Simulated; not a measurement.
# Palladium, hcp under PBE: from relaxation to bulk modulus, part 2 of 4

What does PBE give for palladium in the hcp structure? We relax it, solve it on a dense k-mesh, switch on spin-orbit coupling, then scale the cell to 7 volumes from 88 to 112 % of the relaxed one and try a fit of the equation of state. The start is ferromagnetic. The k-meshes are 13×13×7 for the relaxation; 21×21×11 for the dense run; 13×13×7 for spin-orbit coupling; 15×15×8 for the volumes.

DFT, PBE, plane waves (420 eV) with PAW, scalar-relativistic. Earlier steps stand in the parts before.

## Step 3: The energy on a finer k-mesh

This is Pd in the hcp structure; at room conditions it is fcc.

input.yaml

```yaml
crystal:
  lattice:
    - [2.772265934, 0.0, 0.0]
    - [-1.386132967, 2.4008527249, 0.0]
    - [0.0, 0.0, 4.6351347339]
  atoms:
    - { symbol: Pd, position: [0.3333333333, 0.6666666667, 0.25], spin: 0.263 }
    - { symbol: Pd, position: [0.6666666667, 0.3333333333, 0.75], spin: 0.263 }
hamiltonian:
  xc: pbe
  pseudopotentials:
    kind: paw
    paw:
      Pd: "pseudopotentials/Pd.paw"
basis:
  ecutwfc: 420
  fft_grid_basis: typed
kpoints:
  mp_grid: { grid: [21, 21, 11], shift: [0, 0, 0] }
magnetization:
  spin_polarized: true
scf:
  occupations: { method: fermi_dirac, width: 0.05 }
output:
  write_density: true
  write_potential: true
  elf: true
  volumetric_format: npy
```

On the command line:

```console
$ dft run input.yaml --threads 1 --pin off --max-ram 3584MiB --backend cpu --events-out ev --progress --plain --runs-dir out
```

The log of the run:

```text
Engine: dft, x86_64-unknown-linux-gnu
Pseudopotentials: kind: paw
Pseudopotential: Pd, paw, valence charge 18, recommended cutoff 420 eV (normal), <dir>
Functional definition: PBE
  parameter kappa = 0.804
  parameter beta = 0.06672455060314922
  exchange = pbe_x(kappa = kappa, mu = beta*pi^2/3)
  correlation = pbe_c(beta = beta)
Crystal: 2 atoms, lattice volume = 30.851 Å³
Basis set: ecut = 420 eV, 591 PW (Γ)
Bands: 23, of which v1, the nominal top of the filled ones, is band 18 counted from 1 (17 counted from 0)
Symmetry: 24 space group operations
Space group: P63/mmc (ITA 194), of the structure as read, at distance tolerance 3.1e-5 Å
Magnetic group: BNS 194.263 (UNI 1493), of the structure as read, at distance tolerance 3.1e-5 Å
k-points: 288 of 4851
Non-local potential: Pd, projectors of the file, l = 0: 2, l = 1: 2, l = 2: 2, l = 3: 1
PAW form: soft (Blöchl's): semilocal exchange-correlation on the pseudo side does not see the compensation charge
PAW one-centre angular grid: Pd, 590 points (default); XC on 64 Gauss nodes
Initial density: superposition of atomic densities (chi_scale 0.1, normalization cell)
Starting moments: Σ|m| = 0.526 μB on 2 of 2 sites
Initial wavefunctions: pseudopotential atomic-orbital guess
Functional: x = pbe(κ = 0.804, μ = 0.2195149727645171), c = pbe(β = 0.06672455060314922)
SCF iter   1: F=—  HF=-13947.502202 eV  |F-HF|=—  |Δ(HF+E_count)|=         —  Δρ=7.77e-2 (↑7.77e-2 ↓7.33e-2)  dr2=7.20e0  dr2_m=4.83e-3  M=0.428 μB ∫|m|=0.433 μB  β_m=0.30  ethr=3.10e-3  ⟨swp⟩=5.2  Hψ=55912  notcnv=0
preconditioner: auto → Kerker (q_TF=auto, 2.799 Å⁻¹)  [metal: Δε(μ)=0.000 eV  Ē_g=10.042 eV  σ=0.050 eV  W_gap=0.00  n_scr=10 (ndim 8)  ℏωp=29.9 eV  f_vac=0.000  D(μ)=4.84/eV (n_scr^D=84)]
spin=Collinear: Kerker preconditioning applied to the charge; magnetization (m = ρ↑ − ρ↓) channel mixes plain (no charge-response kernel on spin).
SCF iter   2: F=—  HF=-13946.246634 eV  |F-HF|=—  |Δ(HF+E_count)|=    1.26e0  Δρ=4.42e-2 (↑4.42e-2 ↓4.29e-2)  dr2=2.40e0  dr2_m=1.97e-3  M=0.433 μB ∫|m|=0.444 μB  β_m=0.30  ethr=3.10e-3  ⟨swp⟩=2.4  Hψ=26600  notcnv=0  defer=184
spin-set hold released at iteration 2 (site moments show no strong build): the magnetisation degrees of freedom join the quasi-Newton model from the next iteration; the mixer history was kept
SCF iter   3: F=—  HF=-13945.650842 eV  |F-HF|=—  |Δ(HF+E_count)|=   5.96e-1  Δρ=1.55e-2 (↑1.35e-2 ↓1.55e-2)  dr2=1.06e-1  dr2_m=6.51e-4  M=0.455 μB ∫|m|=0.469 μB  β_m=0.30  ethr=3.10e-3  ⟨swp⟩=2.2  Hψ=21573  notcnv=0  defer=184
SCF iter   4: F=—  HF=-13945.653303 eV  |F-HF|=—  |Δ(HF+E_count)|=   2.46e-3  Δρ=3.11e-3 (↑2.90e-3 ↓3.11e-3)  dr2=4.56e-3  dr2_m=9.98e-4  M=0.485 μB ∫|m|=0.498 μB  β_m=0.65  ethr=2.94e-4  ⟨swp⟩=2.0  Hψ=29731  notcnv=0  defer=228
SCF iter   5: F=—  HF=-13945.655489 eV  |F-HF|=—  |Δ(HF+E_count)|=   2.19e-3  Δρ=1.57e-3 (↑1.57e-3 ↓1.54e-3)  dr2=9.93e-4  dr2_m=2.43e-4  M=0.494 μB ∫|m|=0.514 μB  β_m=0.82  ethr=1.27e-5  ⟨swp⟩=2.6  Hψ=19782  notcnv=0  defer=228
SCF iter   6: F=—  HF=-13945.656514 eV  |F-HF|=—  |Δ(HF+E_count)|=   1.02e-3  Δρ=9.38e-4 (↑8.43e-4 ↓9.38e-4)  dr2=5.68e-5  dr2_m=2.08e-4  M=0.519 μB ∫|m|=0.547 μB  β_m=0.91  ethr=2.76e-6  ⟨swp⟩=2.0  Hψ=20522  notcnv=0  defer=228
SCF iter   7: F=—  HF=-13945.656725 eV  |F-HF|=—  |Δ(HF+E_count)|=   2.11e-4  Δρ=8.04e-4 (↑8.04e-4 ↓6.64e-4)  dr2=7.33e-6  dr2_m=1.51e-4  M=0.552 μB ∫|m|=0.583 μB  β_m=0.96  ethr=1.58e-7  ⟨swp⟩=2.2  Hψ=20474  notcnv=0  defer=228
SCF iter   8: F=—  HF=-13945.656976 eV  |F-HF|=—  |Δ(HF+E_count)|=   2.51e-4  Δρ=2.77e-4 (↑2.12e-4 ↓2.77e-4)  dr2=1.65e-5  dr2_m=1.08e-5  M=0.623 μB ∫|m|=0.660 μB  β_m=0.98  ethr=2.04e-8  ⟨swp⟩=2.7  Hψ=25459  notcnv=0  defer=228
SCF iter   9: F=—  HF=-13945.656993 eV  |F-HF|=—  |Δ(HF+E_count)|=   1.67e-5  Δρ=7.69e-5 (↑3.46e-5 ↓7.69e-5)  dr2=2.35e-6  dr2_m=3.71e-7  M=0.638 μB ∫|m|=0.677 μB  β_m=0.99  ethr=2.04e-8  ⟨swp⟩=2.0  Hψ=21271  notcnv=0  defer=228
SCF iter  10: F=—  HF=-13945.656993 eV  |F-HF|=—  |Δ(HF+E_count)|=   5.84e-7  Δρ=1.36e-5 (↑1.36e-5 ↓1.05e-5)  dr2=1.00e-7  dr2_m=1.23e-8  M=0.640 μB ∫|m|=0.679 μB  β_m=0.99  ethr=2.78e-10  ⟨swp⟩=3.5  Hψ=43138  notcnv=0
SCF iter  11: F=—  HF=-13945.656993 eV  |F-HF|=—  |Δ(HF+E_count)|=  5.35e-10  Δρ=3.08e-6 (↑1.58e-6 ↓3.08e-6)  dr2=3.46e-9  dr2_m=7.61e-10  M=0.641 μB ∫|m|=0.680 μB  β_m=1.00  ethr=2.78e-10  ⟨swp⟩=2.0  Hψ=26071  notcnv=0
SCF iter  12: F=-13945.656993 eV  HF=-13945.656993 eV  |F-HF|=8.73e-11  |Δ(HF+E_count)|=  7.75e-10  Δρ=1.22e-6 (↑1.10e-6 ↓1.22e-6)  dr2=6.47e-11  dr2_m=3.56e-10  M=0.641 μB ∫|m|=0.680 μB  ethr=9.61e-12  ⟨swp⟩=2.4  Hψ=26519  notcnv=0
SCF 1 converged in 12 iterations: F = -13945.656993 eV  dr2 = 6.47e-11
the search or the solves at the SCF's close seem to have found levels that the self-consistency loop had missed (the run counts 1). By its estimate they hold under 1e-12 electrons; where the run keeps them, the occupations were computed again with them
SCF converged after 12 iterations
Magnetization: 0.6406 μB (18.3203 up, 17.6797 down)
Absolute magnetization: 0.6798 μB (∫|ρ↑−ρ↓|, with the PAW one-centre terms)
Spin contamination: 0.0018 ħ² per cell (⟨S²⟩ above its minimum at these occupations)
Per-site moments (μB) at R_I (Å): [(0.32874154527320537, 1.1435596977773352), (0.32874154527320515, 1.1435596977773352)]
Free energy (F): -13945.656993 eV
Harris-Foulkes:  -13945.656993 eV  (|F-HF|=8.73e-11)
Internal energy: -13945.621566 eV  (E = F + TS)
E sigma→0 (E₀):  -13945.639280 eV
Entropy (-TS):   -0.035427 eV (-17.714 meV/atom)
Fermi energy:    18.679543 eV
--- Per-component energies (eV) ---
  E_band       = -308.498237
  E_kinetic    = 1026.215252
  E_local      = -3624.989324  (includes V_loc(G=0)·N_el)
  E_nonlocal   = 434.665647
  E_hartree    = 1468.514899
  E_xc         = -336.818806
  E_vxc        = -422.521798  (∫ρ·V_xc dr)
  E_paw        = -7500.541024  (= ΣΔE_a)
  E_vpaw       = -658.898390  (= ΣTr[D̂ρ^β])
  E_aug_tail   = 0.000417  (compensation charges beyond the density's cutoff)
  E_ewald      = -5412.668628
  E_smearing   = -0.035427  (= −TS)
  E_closure    = 0.000000  (closes the sum)
  Σ components = -13945.656993   (vs F -13945.656993, Δ=0.00e0)
--- Band table (eV; the first three rows and the last of 576) ---
  k-point 0 ↑: bands = ["-65.4500", "-65.4105", "-31.2780", "-31.0486", "-31.0486", "-31.0048", "-31.0048", "-30.9528", "11.8291", "13.5912", "15.7563", "15.9839", "15.9839", "16.3049", "16.3049", "17.0034", "17.0034", "18.3172", "18.3172", "19.5627", "25.1917", "35.6397", "37.0700"]
  k-point 1 ↑: bands = ["-65.4492", "-65.4113", "-31.2715", "-31.0477", "-31.0477", "-31.0057", "-31.0057", "-30.9595", "11.8989", "13.6035", "15.7382", "15.9674", "15.9674", "16.2838", "16.2838", "17.0548", "17.0548", "18.3081", "18.3081", "19.2195", "25.6414", "35.4808", "37.1854"]
  k-point 2 ↑: bands = ["-65.4469", "-65.4137", "-31.2526", "-31.0451", "-31.0451", "-31.0083", "-31.0083", "-30.9790", "12.1033", "13.6344", "15.6908", "15.9322", "15.9322", "16.2261", "16.2261", "17.1916", "17.1916", "18.2770", "18.2770", "18.4266", "26.7558", "35.1530", "37.2639"]
  k-point 287 ↓: bands = ["-65.1254", "-65.1254", "-30.9935", "-30.9935", "-30.9553", "-30.9424", "-30.7684", "-30.7684", "14.9439", "14.9439", "15.2484", "15.4251", "16.1325", "16.1325", "17.0128", "17.1507", "18.6251", "18.6251", "25.5108", "25.5108", "26.8949", "27.6266", "27.8656"]
```

Wall time 43 s (1 thread of Intel Xeon Platinum 8259CL at 2.50GHz (Skylake/Cascade Lake), shared host); peak memory 0.62 GiB.

Density in a lattice plane of the grid's cell (edges 2.77 and 4.64 Å, at 0.333 of the third edge), which holds Pd. It is the smooth density of the valence electrons, not physical close to the nuclei.

Values in e/Å³, 12 rows by 8 columns:
```
 0.31  0.20  0.22  0.43  1.07  2.04  1.77  0.80
 0.66  0.28  0.34  1.26  5.59 10.04  9.01  3.74
 0.97  0.33  0.43  2.11  8.89 13.36 12.46  6.25
 0.66  0.28  0.34  1.26  5.59 10.04  9.01  3.74
 0.31  0.20  0.22  0.43  1.07  2.04  1.77  0.80
 0.21  0.20  0.20  0.23  0.29  0.35  0.33  0.26
 0.31  0.40  0.39  0.29  0.22  0.20  0.20  0.23
 0.66  1.15  1.06  0.57  0.28  0.21  0.22  0.33
 0.97  1.94  1.77  0.81  0.33  0.23  0.24  0.41
 0.66  1.15  1.06  0.57  0.28  0.21  0.22  0.33
 0.31  0.40  0.39  0.29  0.22  0.20  0.20  0.23
 0.21  0.20  0.20  0.23  0.29  0.35  0.33  0.26
```
Columns run along the first of these edges and rows up along the second, over one cell in 8 and 12 even steps from the bottom left corner. Atoms in the plane (fractional): Pd at (0.67, 0.75).

Spin density (up less down) in a lattice plane of the grid's cell (edges 2.77 and 4.64 Å, at 0.333 of the third edge), which holds Pd.

Ten even steps from '0' (0.00 e/Å³) to '9' (0.24 e/Å³):
```
00000000111000
00000001344210
00000013576421
00000136788752
10000148999973
00000136788752
00000013576421
00000001344210
00000000111000
00000000000000
00000000000000
00000000000000
00110000000000
01211000000000
12221100000000
01211000000000
00110000000000
00000000000000
00000000000000
00000000000000
```
Columns run along the first of these edges and rows up along the second, over one cell in 14 and 20 even steps from the bottom left corner. Atoms in the plane (fractional): Pd at (0.67, 0.75).

(Continued in part 3 of 4.)
